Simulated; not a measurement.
# BTe6: one candidate of a structure search, part 4 of 4

The task: take a trial cell of BTe6 to zero force and stress.

DFT PBE, scalar-relativistic, plane waves, PAW. The steps go on from the part before.

### 5 Changed: occupations.method methfessel_paxton, occupations.width 0.001

input.yaml

```yaml
crystal:
  lattice:
    - [7.4406195265, 0.0, 0.0]
    - [0.0, 7.4406195265, 0.0]
    - [0.0, 0.0, 7.4406195265]
  atoms:
    - { symbol: B, position: [0.0, 0.0, 0.0] }
    - { symbol: Te, position: [0.1843774535, 0.5, 0.5] }
    - { symbol: Te, position: [0.5, 0.1843774535, 0.5] }
    - { symbol: Te, position: [0.8156225465, 0.5, 0.5] }
    - { symbol: Te, position: [0.5, 0.8156225465, 0.5] }
    - { symbol: Te, position: [0.5, 0.5, 0.1843774535] }
    - { symbol: Te, position: [0.5, 0.5, 0.8156225465] }
basis:
  ecutwfc: 420
kpoints:
  mp_grid: { grid: [6, 6, 6] }
hamiltonian:
  xc: pbe
scf:
  occupations: { method: methfessel_paxton, width: 0.001 }
output:
  forces: true
  eigenvalues: true
  stress: true
relax:
  adjacent_minimum: "off"
  f_tol: 0.01
  max_steps: 80
  cell: { stress_tol: 0.05 }
```

Run with:

```sh
> dft run input.yaml --threads 1 --pin off --max-ram 2048MiB --backend cpu --events-out ev --progress --plain --runs-dir out
```

Standard output:

```text
Warning: RAYON_NUM_THREADS=1 ignored (pool sized by the plan → 1); use --threads N
Engine: dft, aarch64-unknown-linux-gnu
Pseudopotentials: kind: paw
Pseudopotential: B, paw, valence charge 3, recommended cutoff 420 eV (normal), B.paw
Pseudopotential: Te, paw, valence charge 16, recommended cutoff 420 eV (normal), Te.paw
Functional definition: PBE
  parameter kappa = 0.804
  parameter beta = 0.06672455060314922
  exchange = pbe_x(kappa = kappa, mu = beta*pi^2/3)
  correlation = pbe_c(beta = beta)
Crystal: 7 atoms, lattice volume = 411.934 Å³
Basis set: ecut = 420 eV, 8121 PW (Γ), exchange–correlation on 100×100×100 points (8 copies of the dense FFT grid, shifted against one another)
Bands: 60, of which v1, the nominal top of the filled ones, is band 50 counted from 1 (49 counted from 0)
Symmetry: 48 space group operations
Space group: Pm-3m (ITA 221), of the structure as read, at distance tolerance 7.4e-5 Å
k-points: 20 of 216
Non-local potential: B, projectors of the file, l = 0: 2, l = 1: 2, l = 2: 1
Non-local potential: Te, projectors of the file, l = 0: 2, l = 1: 2, l = 2: 2, l = 3: 2
PAW form: soft (Blöchl's): semilocal exchange-correlation on the pseudo side does not see the compensation charge
PAW one-centre angular grid: B, 110 points (default); XC on 64 Gauss nodes
PAW one-centre angular grid: Te, 590 points (default); XC on 64 Gauss nodes
Initial density: superposition of atomic densities (neutral atoms: chi_scale 0, normalization atom), corrected by the library's trained network
Initial wavefunctions: pseudopotential atomic-orbital guess
Functional: x = pbe(κ = 0.804, μ = 0.2195149727645171), c = pbe(β = 0.06672455060314922)
SCF iter   1: F=—  HF=-42028.078337 eV  |F-HF|=—  |Δ(HF+E_count)|=         —  Δρ=1.35e-2  dr2=4.11e0  ethr=1.77e-3  ⟨swp⟩=9.3  Hψ=4951  notcnv=0  defer=1
preconditioner: auto → LDOS  [insulator: Δε(μ)=0.021 eV  Ē_g=7.192 eV  σ=0.001 eV  W_gap=0.92  n_scr=80 (ndim 8)  ℏωp=11.4 eV  f_vac=0.380  D(μ)=50.69/eV (n_scr^D=738)  ε∞_Penn≈3.5  β→1.0]
SCF iter   2: F=—  HF=-42032.612055 eV  |F-HF|=—  |Δ(HF+E_count)|=    4.53e0  S|Δr|=    0.00e0  Δρ=8.54e-2  dr2=1.44e2  ethr=1.77e-3  ⟨swp⟩=3.1  Hψ=1937  notcnv=0  defer=57  recentre
SCF iter   3: F=—  HF=-42027.751310 eV  |F-HF|=—  |Δ(HF+E_count)|=    4.86e0  S|Δr|=    0.00e0  Δρ=1.24e-2  dr2=3.53e0  ethr=1.77e-3  ⟨swp⟩=3.0  Hψ=1876  notcnv=0  defer=36
SCF iter   4: F=—  HF=-42027.384531 eV  |F-HF|=—  |Δ(HF+E_count)|=   3.67e-1  S|Δr|=    0.00e0  Δρ=1.03e-2  dr2=2.38e0  ethr=1.77e-3  ⟨swp⟩=2.1  Hψ=1444  notcnv=0  defer=36
SCF iter   5: F=—  HF=-42027.240978 eV  |F-HF|=—  |Δ(HF+E_count)|=   1.44e-1  S|Δr|=    0.00e0  Δρ=7.45e-3  dr2=1.21e0  ethr=1.77e-3  ⟨swp⟩=2.1  Hψ=1451  notcnv=0  defer=38
SCF iter   6: F=—  HF=-42027.215665 eV  |F-HF|=—  |Δ(HF+E_count)|=   2.53e-2  S|Δr|=    0.00e0  Δρ=2.39e-3  dr2=1.14e-1  ethr=1.22e-3  ⟨swp⟩=1.1  Hψ=1313  notcnv=0  defer=38
SCF iter   7: F=—  HF=-42027.218161 eV  |F-HF|=—  |Δ(HF+E_count)|=   2.50e-3  S|Δr|=    0.00e0  Δρ=2.44e-3  dr2=1.23e-1  ethr=1.15e-4  ⟨swp⟩=1.8  Hψ=1184  notcnv=0  defer=57
SCF iter   8: F=—  HF=-42027.214949 eV  |F-HF|=—  |Δ(HF+E_count)|=   3.21e-3  S|Δr|=    0.00e0  Δρ=1.90e-3  dr2=7.46e-2  ethr=1.15e-4  ⟨swp⟩=1.0  Hψ=1141  notcnv=0  defer=57
SCF iter   9: F=—  HF=-42027.212572 eV  |F-HF|=—  |Δ(HF+E_count)|=   2.38e-3  S|Δr|=    0.00e0  Δρ=2.26e-4  dr2=1.51e-3  ethr=7.54e-5  ⟨swp⟩=1.1  Hψ=1142  notcnv=0  defer=57
SCF iter  10: F=—  HF=-42027.213933 eV  |F-HF|=—  |Δ(HF+E_count)|=   1.36e-3  S|Δr|=    0.00e0  Δρ=1.67e-3  dr2=6.03e-2  ethr=1.52e-6  ⟨swp⟩=2.2  Hψ=1611  notcnv=0  defer=60
SCF iter  11: F=—  HF=-42027.212673 eV  |F-HF|=—  |Δ(HF+E_count)|=   1.26e-3  S|Δr|=    0.00e0  Δρ=4.47e-4  dr2=4.41e-3  ethr=1.52e-6  ⟨swp⟩=3.0  Hψ=1581  notcnv=0  defer=60
SCF iter  12: F=—  HF=-42027.212520 eV  |F-HF|=—  |Δ(HF+E_count)|=   1.53e-4  S|Δr|=    0.00e0  Δρ=9.37e-5  dr2=2.00e-4  ethr=1.52e-6  ⟨swp⟩=1.2  Hψ=1321  notcnv=0  defer=60
SCF iter  13: F=—  HF=-42027.212514 eV  |F-HF|=—  |Δ(HF+E_count)|=   5.82e-6  S|Δr|=    0.00e0  Δρ=2.02e-5  dr2=9.36e-6  ethr=2.02e-7  ⟨swp⟩=1.7  Hψ=1175  notcnv=0  defer=62
SCF iter  14: F=—  HF=-42027.212173 eV  |F-HF|=—  |Δ(HF+E_count)|=   3.42e-4  S|Δr|=    0.00e0  Δρ=1.05e-6  dr2=8.60e-9  ethr=1.01e-10  ⟨swp⟩=12.5  Hψ=4996  notcnv=0
SCF iter  15: F=-42027.212173 eV  HF=-42027.212173 eV  |F-HF|=6.55e-10  |Δ(HF+E_count)|=   1.86e-8  S|Δr|=    0.00e0  Δρ=4.40e-7  dr2=3.06e-9  ethr=8.68e-12  ⟨swp⟩=2.0  Hψ=3166  notcnv=0
SCF 1 converged in 15 iterations: F = -42027.212173 eV  dr2 = 3.06e-9
relax step   1: F+E_penalty+E_count = -42027.21217258 eV  Δ(F+E_penalty+E_count) = +0.000e0 eV  max|allowed force component| = 9.359e-2 eV/Å  Δτ_max = 0.0000 Å  P = +0.295 GPa  Ω = 411.934 Å³  (15 SCF iters, dr2 threshold 1.00e-7 eV, accepted)
Crystal: 7 atoms, lattice volume = 419.202 Å³
Basis set: ecut = 420 eV, 8217 PW (Γ), exchange–correlation on 100×100×100 points (8 copies of the dense FFT grid, shifted against one another)
Initial density: handed on by an earlier stage of this run
Initial wavefunctions: those handed on with the density
iter 1 solved again at ethr=1.84e-5 eV; its pass at ethr=3.10e-3 eV (dr2=1.82e-2 eV) is discarded
SCF iter   1: F=—  HF=-42027.222643 eV  |F-HF|=—  |Δ(HF+E_count)|=         —  Δρ=9.65e-4  dr2=1.94e-2  ethr=1.84e-5  ⟨swp⟩=3.2  Hψ=5177  notcnv=0
preconditioner: auto → LDOS  [insulator: Δε(μ)=0.002 eV  Ē_g=6.853 eV  σ=0.001 eV  W_gap=0.77  n_scr=80 (ndim 8)  ℏωp=11.3 eV  f_vac=0.388  D(μ)=76.13/eV (n_scr^D=1356)  ε∞_Penn≈3.7  β→1.0]
SCF iter   2: F=—  HF=-42027.222399 eV  |F-HF|=—  |Δ(HF+E_count)|=   2.44e-4  S|Δr|=    0.00e0  Δρ=8.34e-4  dr2=1.54e-2  ethr=1.84e-5  ⟨swp⟩=2.0  Hψ=1406  notcnv=0
SCF iter   3: F=—  HF=-42027.222116 eV  |F-HF|=—  |Δ(HF+E_count)|=   2.83e-4  S|Δr|=    0.00e0  Δρ=2.94e-4  dr2=1.57e-3  ethr=1.56e-5  ⟨swp⟩=2.0  Hψ=1244  notcnv=0
SCF iter   4: F=—  HF=-42027.222153 eV  |F-HF|=—  |Δ(HF+E_count)|=   3.73e-5  S|Δr|=    0.00e0  Δρ=1.74e-4  dr2=5.43e-4  ethr=1.59e-6  ⟨swp⟩=2.0  Hψ=1404  notcnv=0
SCF iter   5: F=—  HF=-42027.221781 eV  |F-HF|=—  |Δ(HF+E_count)|=   3.72e-4  S|Δr|=    0.00e0  Δρ=5.23e-5  dr2=2.73e-5  ethr=5.49e-7  ⟨swp⟩=2.0  Hψ=1404  notcnv=0
SCF iter   6: F=—  HF=-42027.221792 eV  |F-HF|=—  |Δ(HF+E_count)|=   1.07e-5  S|Δr|=    0.00e0  Δρ=1.70e-5  dr2=5.63e-6  ethr=2.76e-8  ⟨swp⟩=2.0  Hψ=1661  notcnv=0
SCF iter   7: F=-42027.221792 eV  HF=-42027.221792 eV  |F-HF|=1.11e-7  |Δ(HF+E_count)|=   6.21e-7  S|Δr|=    0.00e0  Δρ=3.19e-6  dr2=1.57e-7  ethr=5.53e-10  ⟨swp⟩=3.0  Hψ=3912  notcnv=0
SCF 2 converged in 7 iterations: F = -42027.221792 eV  dr2 = 1.57e-7
relax step   2: F+E_penalty+E_count = -42027.22179235 eV  Δ(F+E_penalty+E_count) = -9.620e-3 eV  max|allowed force component| = 1.363e-2 eV/Å  Δτ_max = 0.0104 Å  P = +0.020 GPa  Ω = 419.202 Å³  energy of the carried Pulay correction = -6.458e-4 eV  (7 SCF iters, dr2 threshold 5.47e-7 eV, accepted)
Crystal: 7 atoms, lattice volume = 419.824 Å³
iter 1 solved again at ethr=6.29e-7 eV; its pass at ethr=3.10e-3 eV (dr2=6.23e-4 eV) is discarded
SCF iter   1: F=—  HF=-42027.222228 eV  |F-HF|=—  |Δ(HF+E_count)|=         —  Δρ=1.71e-4  dr2=6.27e-4  ethr=6.29e-7  ⟨swp⟩=4.7  Hψ=4470  notcnv=0
preconditioner: auto → LDOS  [insulator: Δε(μ)=0.002 eV  Ē_g=6.851 eV  σ=0.001 eV  W_gap=0.75  n_scr=80 (ndim 8)  ℏωp=11.3 eV  f_vac=0.388  D(μ)=98.23/eV (n_scr^D=1934)  ε∞_Penn≈3.7  β→1.0]
SCF iter   2: F=—  HF=-42027.222227 eV  |F-HF|=—  |Δ(HF+E_count)|=   3.80e-7  S|Δr|=    0.00e0  Δρ=1.36e-4  dr2=4.12e-4  ethr=6.29e-7  ⟨swp⟩=2.0  Hψ=1403  notcnv=0
SCF iter   3: F=—  HF=-42027.222223 eV  |F-HF|=—  |Δ(HF+E_count)|=   4.66e-6  S|Δr|=    0.00e0  Δρ=4.98e-5  dr2=2.40e-5  ethr=4.16e-7  ⟨swp⟩=2.0  Hψ=1403  notcnv=0
SCF iter   4: F=—  HF=-42027.222019 eV  |F-HF|=—  |Δ(HF+E_count)|=   2.04e-4  S|Δr|=    0.00e0  Δρ=3.34e-5  dr2=1.97e-5  ethr=2.42e-8  ⟨swp⟩=2.0  Hψ=2401  notcnv=0
SCF iter   5: F=—  HF=-42027.222021 eV  |F-HF|=—  |Δ(HF+E_count)|=   1.75e-6  S|Δr|=    0.00e0  Δρ=1.13e-5  dr2=1.77e-6  ethr=1.99e-8  ⟨swp⟩=2.0  Hψ=1410  notcnv=0
SCF iter   6: F=—  HF=-42027.221847 eV  |F-HF|=—  |Δ(HF+E_count)|=   1.74e-4  S|Δr|=    0.00e0  Δρ=2.95e-6  dr2=1.23e-7  ethr=1.79e-9  ⟨swp⟩=2.0  Hψ=1331  notcnv=0
SCF iter   7: F=—  HF=-42027.221847 eV  |F-HF|=—  |Δ(HF+E_count)|=   1.53e-7  S|Δr|=    0.00e0  Δρ=1.17e-6  dr2=1.75e-8  ethr=1.24e-10  ⟨swp⟩=2.0  Hψ=1474  notcnv=0
SCF iter   8: F=-42027.221847 eV  HF=-42027.221847 eV  |F-HF|=4.50e-9  |Δ(HF+E_count)|=   4.26e-8  S|Δr|=    0.00e0  Δρ=5.83e-7  dr2=4.47e-9  ethr=1.17e-11  ⟨swp⟩=5.7  Hψ=4030  notcnv=0
SCF 3 converged in 8 iterations: F = -42027.221847 eV  dr2 = 4.47e-9
relax step   3: F+E_penalty+E_count = -42027.22184712 eV  Δ(F+E_penalty+E_count) = -5.477e-5 eV  max|allowed force component| = 1.667e-4 eV/Å  Δτ_max = 0.0015 Å  P = +0.003 GPa  Ω = 419.824 Å³  energy of the carried Pulay correction = -7.006e-4 eV  (8 SCF iters, dr2 threshold 1.16e-8 eV, accepted)
Basis set: ecut = 420 eV, 8217 PW (Γ), exchange–correlation on 108×108×108 points (8 copies of the dense FFT grid, shifted against one another)
Initial wavefunctions: pseudopotential atomic-orbital guess (no wavefunctions were taken with the density)
iter 1 solved again at ethr=1.53e-6 eV; its pass at ethr=3.10e-3 eV (dr2=1.52e-3 eV) is discarded
SCF iter   1: F=—  HF=-42027.211143 eV  |F-HF|=—  |Δ(HF+E_count)|=         —  Δρ=1.76e-4  dr2=1.76e-4  ethr=1.53e-6  ⟨swp⟩=4.7  Hψ=7700  notcnv=0
preconditioner: auto → LDOS  [insulator: Δε(μ)=0.003 eV  Ē_g=6.845 eV  σ=0.001 eV  W_gap=0.65  n_scr=80 (ndim 8)  ℏωp=11.3 eV  f_vac=0.388  D(μ)=77.63/eV (n_scr^D=1356)  ε∞_Penn≈3.7  β→1.0]
SCF iter   2: F=—  HF=-42027.222612 eV  |F-HF|=—  |Δ(HF+E_count)|=   1.15e-2  S|Δr|=    0.00e0  Δρ=2.97e-4  dr2=2.11e-3  ethr=1.77e-7  ⟨swp⟩=7.1  Hψ=2383  notcnv=0  recentre
SCF iter   3: F=—  HF=-42027.221092 eV  |F-HF|=—  |Δ(HF+E_count)|=   1.52e-3  S|Δr|=    0.00e0  Δρ=9.59e-5  dr2=1.74e-4  ethr=1.77e-7  ⟨swp⟩=4.5  Hψ=1871  notcnv=0
SCF iter   4: F=—  HF=-42027.222370 eV  |F-HF|=—  |Δ(HF+E_count)|=   1.28e-3  S|Δr|=    0.00e0  Δρ=2.50e-5  dr2=1.04e-5  ethr=1.76e-7  ⟨swp⟩=4.3  Hψ=1805  notcnv=0
SCF iter   5: F=—  HF=-42027.222498 eV  |F-HF|=—  |Δ(HF+E_count)|=   1.28e-4  S|Δr|=    0.00e0  Δρ=8.42e-6  dr2=6.67e-7  ethr=1.05e-8  ⟨swp⟩=3.2  Hψ=1712  notcnv=0
SCF iter   6: F=—  HF=-42027.222526 eV  |F-HF|=—  |Δ(HF+E_count)|=   2.84e-5  S|Δr|=    0.00e0  Δρ=3.49e-6  dr2=1.39e-7  ethr=6.73e-10  ⟨swp⟩=2.0  Hψ=1679  notcnv=0
SCF iter   7: F=—  HF=-42027.222526 eV  |F-HF|=—  |Δ(HF+E_count)|=   4.59e-7  S|Δr|=    0.00e0  Δρ=3.07e-6  dr2=6.16e-8  ethr=1.41e-10  ⟨swp⟩=2.0  Hψ=1554  notcnv=0
SCF iter   8: F=—  HF=-42027.222532 eV  |F-HF|=—  |Δ(HF+E_count)|=   5.49e-6  S|Δr|=    0.00e0  Δρ=1.57e-6  dr2=3.29e-8  ethr=6.22e-11  ⟨swp⟩=2.0  Hψ=1678  notcnv=0
SCF iter   9: F=—  HF=-42027.222532 eV  |F-HF|=—  |Δ(HF+E_count)|=   3.62e-7  S|Δr|=    0.00e0  Δρ=1.74e-6  dr2=5.90e-8  ethr=3.33e-11  ⟨swp⟩=1.6  Hψ=1254  notcnv=0
SCF iter  10: F=—  HF=-42027.222532 eV  |F-HF|=—  |Δ(HF+E_count)|=   2.23e-7  S|Δr|=    0.00e0  Δρ=8.04e-7  dr2=1.45e-8  ethr=3.33e-11  ⟨swp⟩=1.4  Hψ=1208  notcnv=0
SCF iter  11: F=—  HF=-42027.222532 eV  |F-HF|=—  |Δ(HF+E_count)|=   1.99e-8  S|Δr|=    0.00e0  Δρ=1.18e-7  dr2=3.18e-10  ethr=1.47e-11  ⟨swp⟩=1.0  Hψ=1200  notcnv=0
SCF iter  12: F=-42027.222532 eV  HF=-42027.222532 eV  |F-HF|=2.18e-11  |Δ(HF+E_count)|=  4.37e-10  S|Δr|=    0.00e0  Δρ=8.70e-9  dr2=1.01e-12  ethr=1.00e-12  ⟨swp⟩=3.0  Hψ=3291  notcnv=0
SCF 4 converged in 12 iterations: F = -42027.222532 eV  dr2 = 1.01e-12
relax step   4: F+E_penalty+E_count = -42027.22253212 eV  Δ(F+E_penalty+E_count) = -6.850e-4 eV  max|allowed force component| = 1.557e-4 eV/Å  Δτ_max = 0.0000 Å  P = +0.003 GPa  Ω = 419.824 Å³  stress off target by 3.14e-3 GPa  SCF on the basis re-selected at this cell (its energy is not comparable with the rows above)  (12 SCF iters)
basis re-selected at this cell: Δ(F+E_penalty+E_count) = -6.850e-4 eV, ΔP = -0.000 GPa vs the last step (what re-selecting the basis moved, of the pressure what is left beyond the Pulay correction that the steps carried, after the strain that the cell walked since its last selection, with what the two solves' SCF thresholds leave and, on support functions, any second-order correction that the steps lacked; it is no measure of the basis error at this ecutwfc). The dense FFT grid was sized anew with the basis: this SCF ran on 54×54×54 points, the steps before it on 50×50×50, so part of this shift can come from that change (see relax.cell in the input reference). This SCF's stress stands 3.14e-3 GPa from its target on what of the cell is left free (relax.cell.stress_tol is 5.00e-2 GPa) and its largest allowed force component is 1.56e-4 eV/Å (relax.f_tol is 1.00e-2 eV/Å): within both
SCF converged after 12 iterations
Stability not checked: this state was not tested for a lower state beside it, because cold or Methfessel-Paxton smearing, or corrected tetrahedra, fill the levels in a way that the test cannot read (fill_not_monotonic; see scf.lower_state_search)
Free energy (F): -42027.222532 eV
Harris-Foulkes:  -42027.222532 eV  (|F-HF|=2.18e-11)
Internal energy: -42027.222533 eV  (E = F + TS)
E sigma→0 (E₀):  -42027.222532 eV
Entropy (-TS):   0.000001 eV (0.000 meV/atom)
Fermi energy:    2.230598 eV
--- Per-component energies (eV) ---
  E_band       = -2204.556766
  E_kinetic    = 1106.241032
  E_local      = -15320.287489  (includes V_loc(G=0)·N_el)
  E_nonlocal   = -1844.758962
  E_hartree    = 8389.510975
  E_xc         = -765.794063
  E_vxc        = -646.052556  (∫ρ·V_xc dr)
  E_paw        = -28050.019304  (= ΣΔE_a)
  E_vpaw       = -2278.719690  (= ΣTr[D̂ρ^β])
  E_aug_tail   = -0.001104  (compensation charges beyond the density's cutoff)
  E_ewald      = -5542.113618
  E_smearing   = 0.000001  (= −TS)
  E_closure    = 0.000000  (closes the sum)
  Σ components = -42027.222532   (vs F -42027.222532, Δ=0.00e0)
--- Forces (eV/Å), atoms counted from 1 ---
  atom   1  B      0.00000000    -0.00000000    -0.00000000
  atom   2  Te    -0.00015572     0.00000000    -0.00000000
  atom   3  Te    -0.00000000    -0.00015572    -0.00000000
  atom   4  Te     0.00015572    -0.00000000     0.00000000
  atom   5  Te     0.00000000     0.00015572     0.00000000
  atom   6  Te     0.00000000    -0.00000000    -0.00015572
  atom   7  Te    -0.00000000     0.00000000     0.00015572
  max |Σ_I F_I| component: 6.94e-18 eV/Å
--- Stress (GPa, compression-positive) ---
        0.003145       0.000000       0.000000
        0.000000       0.003145       0.000000
        0.000000       0.000000       0.003145
  P = ⅓ Tr σ = 0.0031 GPa (0.031 kbar)
--- Band table (eV; the first three rows and the last of 20) ---
  k-point 0: bands = ["-34.9868", "-34.9734", "-34.9734", "-34.8743", "-34.8743", "-34.8743", "-34.8694", "-34.8694", "-34.8694", "-34.8376", "-34.8376", "-34.8376", "-34.8216", "-34.8216", "-34.8216", "-34.8117", "-34.8117", "-34.8117", "-34.7428", "-34.7428", "-34.7414", "-34.7411", "-34.7411", "-34.7411", "-34.7345", "-34.7345", "-34.7334", "-34.7334", "-34.7334", "-34.7295", "-10.6384", "-9.3097", "-9.3097", "-7.8033", "-7.8033", "-7.8033", "-3.8239", "-3.6726", "-0.3162", "-0.3162", "-0.3162", "-0.2281", "-0.2281", "-0.2281", "0.2733", "0.2733", "0.2733", "0.4184", "0.4184", "2.2695", "2.2695", "2.2695", "3.8262", "3.8262", "3.8262", "3.8870", "3.8870", "3.8870", "5.1723", "6.5918"]
  k-point 1: bands = ["-34.9860", "-34.9742", "-34.9734", "-34.8744", "-34.8744", "-34.8741", "-34.8702", "-34.8702", "-34.8694", "-34.8376", "-34.8355", "-34.8355", "-34.8217", "-34.8216", "-34.8216", "-34.8130", "-34.8130", "-34.8117", "-34.7428", "-34.7425", "-34.7423", "-34.7411", "-34.7411", "-34.7397", "-34.7347", "-34.7345", "-34.7344", "-34.7333", "-34.7333", "-34.7289", "-10.5993", "-9.4166", "-9.3096", "-7.8022", "-7.8022", "-7.7351", "-3.6988", "-3.6464", "-0.7856", "-0.6006", "-0.6006", "-0.2273", "-0.1311", "-0.1311", "0.2656", "0.4187", "0.5846", "0.5846", "0.5899", "2.2603", "2.2679", "2.2679", "3.4527", "3.4527", "3.8263", "4.0318", "4.1060", "4.1060", "5.3307", "6.6542"]
  k-point 2: bands = ["-34.9841", "-34.9763", "-34.9734", "-34.8745", "-34.8745", "-34.8737", "-34.8715", "-34.8715", "-34.8695", "-34.8376", "-34.8308", "-34.8308", "-34.8219", "-34.8215", "-34.8215", "-34.8165", "-34.8165", "-34.8117", "-34.7433", "-34.7428", "-34.7412", "-34.7411", "-34.7411", "-34.7382", "-34.7364", "-34.7355", "-34.7345", "-34.7332", "-34.7332", "-34.7280", "-10.5025", "-9.6299", "-9.3095", "-7.8002", "-7.8002", "-7.6191", "-3.6814", "-3.2291", "-1.6159", "-0.8516", "-0.8516", "-0.2257", "-0.1104", "-0.1104", "0.2505", "0.4192", "0.7263", "1.1468", "1.1468", "2.2282", "2.2643", "2.2643", "2.9376", "2.9376", "3.8266", "4.2312", "4.2312", "4.2768", "5.7950", "6.7325"]
  k-point 19: bands = ["-34.9778", "-34.9778", "-34.9778", "-34.8841", "-34.8841", "-34.8841", "-34.8585", "-34.8585", "-34.8585", "-34.8314", "-34.8269", "-34.8269", "-34.8269", "-34.8231", "-34.8231", "-34.8231", "-34.8177", "-34.8177", "-34.7458", "-34.7389", "-34.7389", "-34.7383", "-34.7383", "-34.7374", "-34.7374", "-34.7374", "-34.7367", "-34.7367", "-34.7367", "-34.7251", "-9.7438", "-9.7438", "-9.7438", "-9.4108", "-6.7727", "-6.7727", "-3.6783", "-2.0886", "-2.0886", "-2.0886", "-1.3639", "-1.3639", "-1.3639", "0.8741", "1.3440", "1.3440", "1.3440", "2.0261", "2.0261", "2.0261", "2.2620", "2.2620", "2.2620", "2.3050", "2.3050", "2.3050", "6.0757", "6.2776", "6.2776", "7.1776"]
--- Relaxed structure (3 steps of the walk, 3 accepted, 1 SCFs on fresh bases) ---
  F+E_penalty+E_count = -42027.22253212 eV   max|allowed force component| = 1.557e-4 eV/Å   (the final SCF, on the basis selected at the relaxed cell)
  cell:  # Å, volume = 419.8241 Å³
    - [7.487826785378261, 1.604941620322695e-35, 0.0]
    - [-4.81482486096809e-35, 7.487826785378261, -6.419766481290786e-35]
    - [6.419766481290786e-35, -6.419766481290786e-35, 7.487826785378261]
  atoms:
    - { symbol: B, position: [-4.995907367847153e-20, -2.9142792979108424e-20, -2.156999984486032e-36] }
    - { symbol: Te, position: [0.18277374992237397, 0.5, 0.5] }
    - { symbol: Te, position: [0.5, 0.18277374992237397, 0.5] }
    - { symbol: Te, position: [0.8172262500776262, 0.5, 0.5] }
    - { symbol: Te, position: [0.5, 0.8172262500776262, 0.5] }
    - { symbol: Te, position: [0.5, 0.5, 0.18277374992237397] }
    - { symbol: Te, position: [0.5, 0.5, 0.8172262500776262] }
```

It took 2.7 min on 1 thread of Arm Neoverse V1, shared host; peak memory 0.75 GiB.

```csv
run,ending,energy change,pressure (GPa),gap (eV),force (eV/Å),cycles,time
step 4,converged,0,0.0,0.00,0.00,-,2.4 min
variant,converged,+2.7 meV/atom (σ→0),0.0,0.00,0.00,42,2.7 min
```

Changing the smearing moves the energy by +2.7 meV/atom (σ→0 values), and the final volume goes from 420.52 to 419.82 Å³.

### 6 What came out

This closing draws on all 4 parts. Changes of volume or cell count from the first structure of part 1.

| quantity | value |
| --- | --- |
| symmetry at the end (tolerance 0.05 Å) | space group Pm-3m (No. 221) |
| conventional cell | a = 7.492 Å, b = 7.492 Å, c = 7.492 Å, α = 90.00°, β = 90.00°, γ = 90.00° |
| volume | 60.07 Å³/atom |
| energy over the elements | +1.20 eV/atom |
| gap on the mesh | none (metal) |

**Reading.** The space group Pm-3m (No. 221) is kept, and the volume per atom grows by 70.7 % from the first guess. The formation energy is positive, so the separate elements lie lower. No finished test with a distortion of lower symmetry is shown, so the end may be a saddle point. The runs treat Te without spin-orbit coupling.
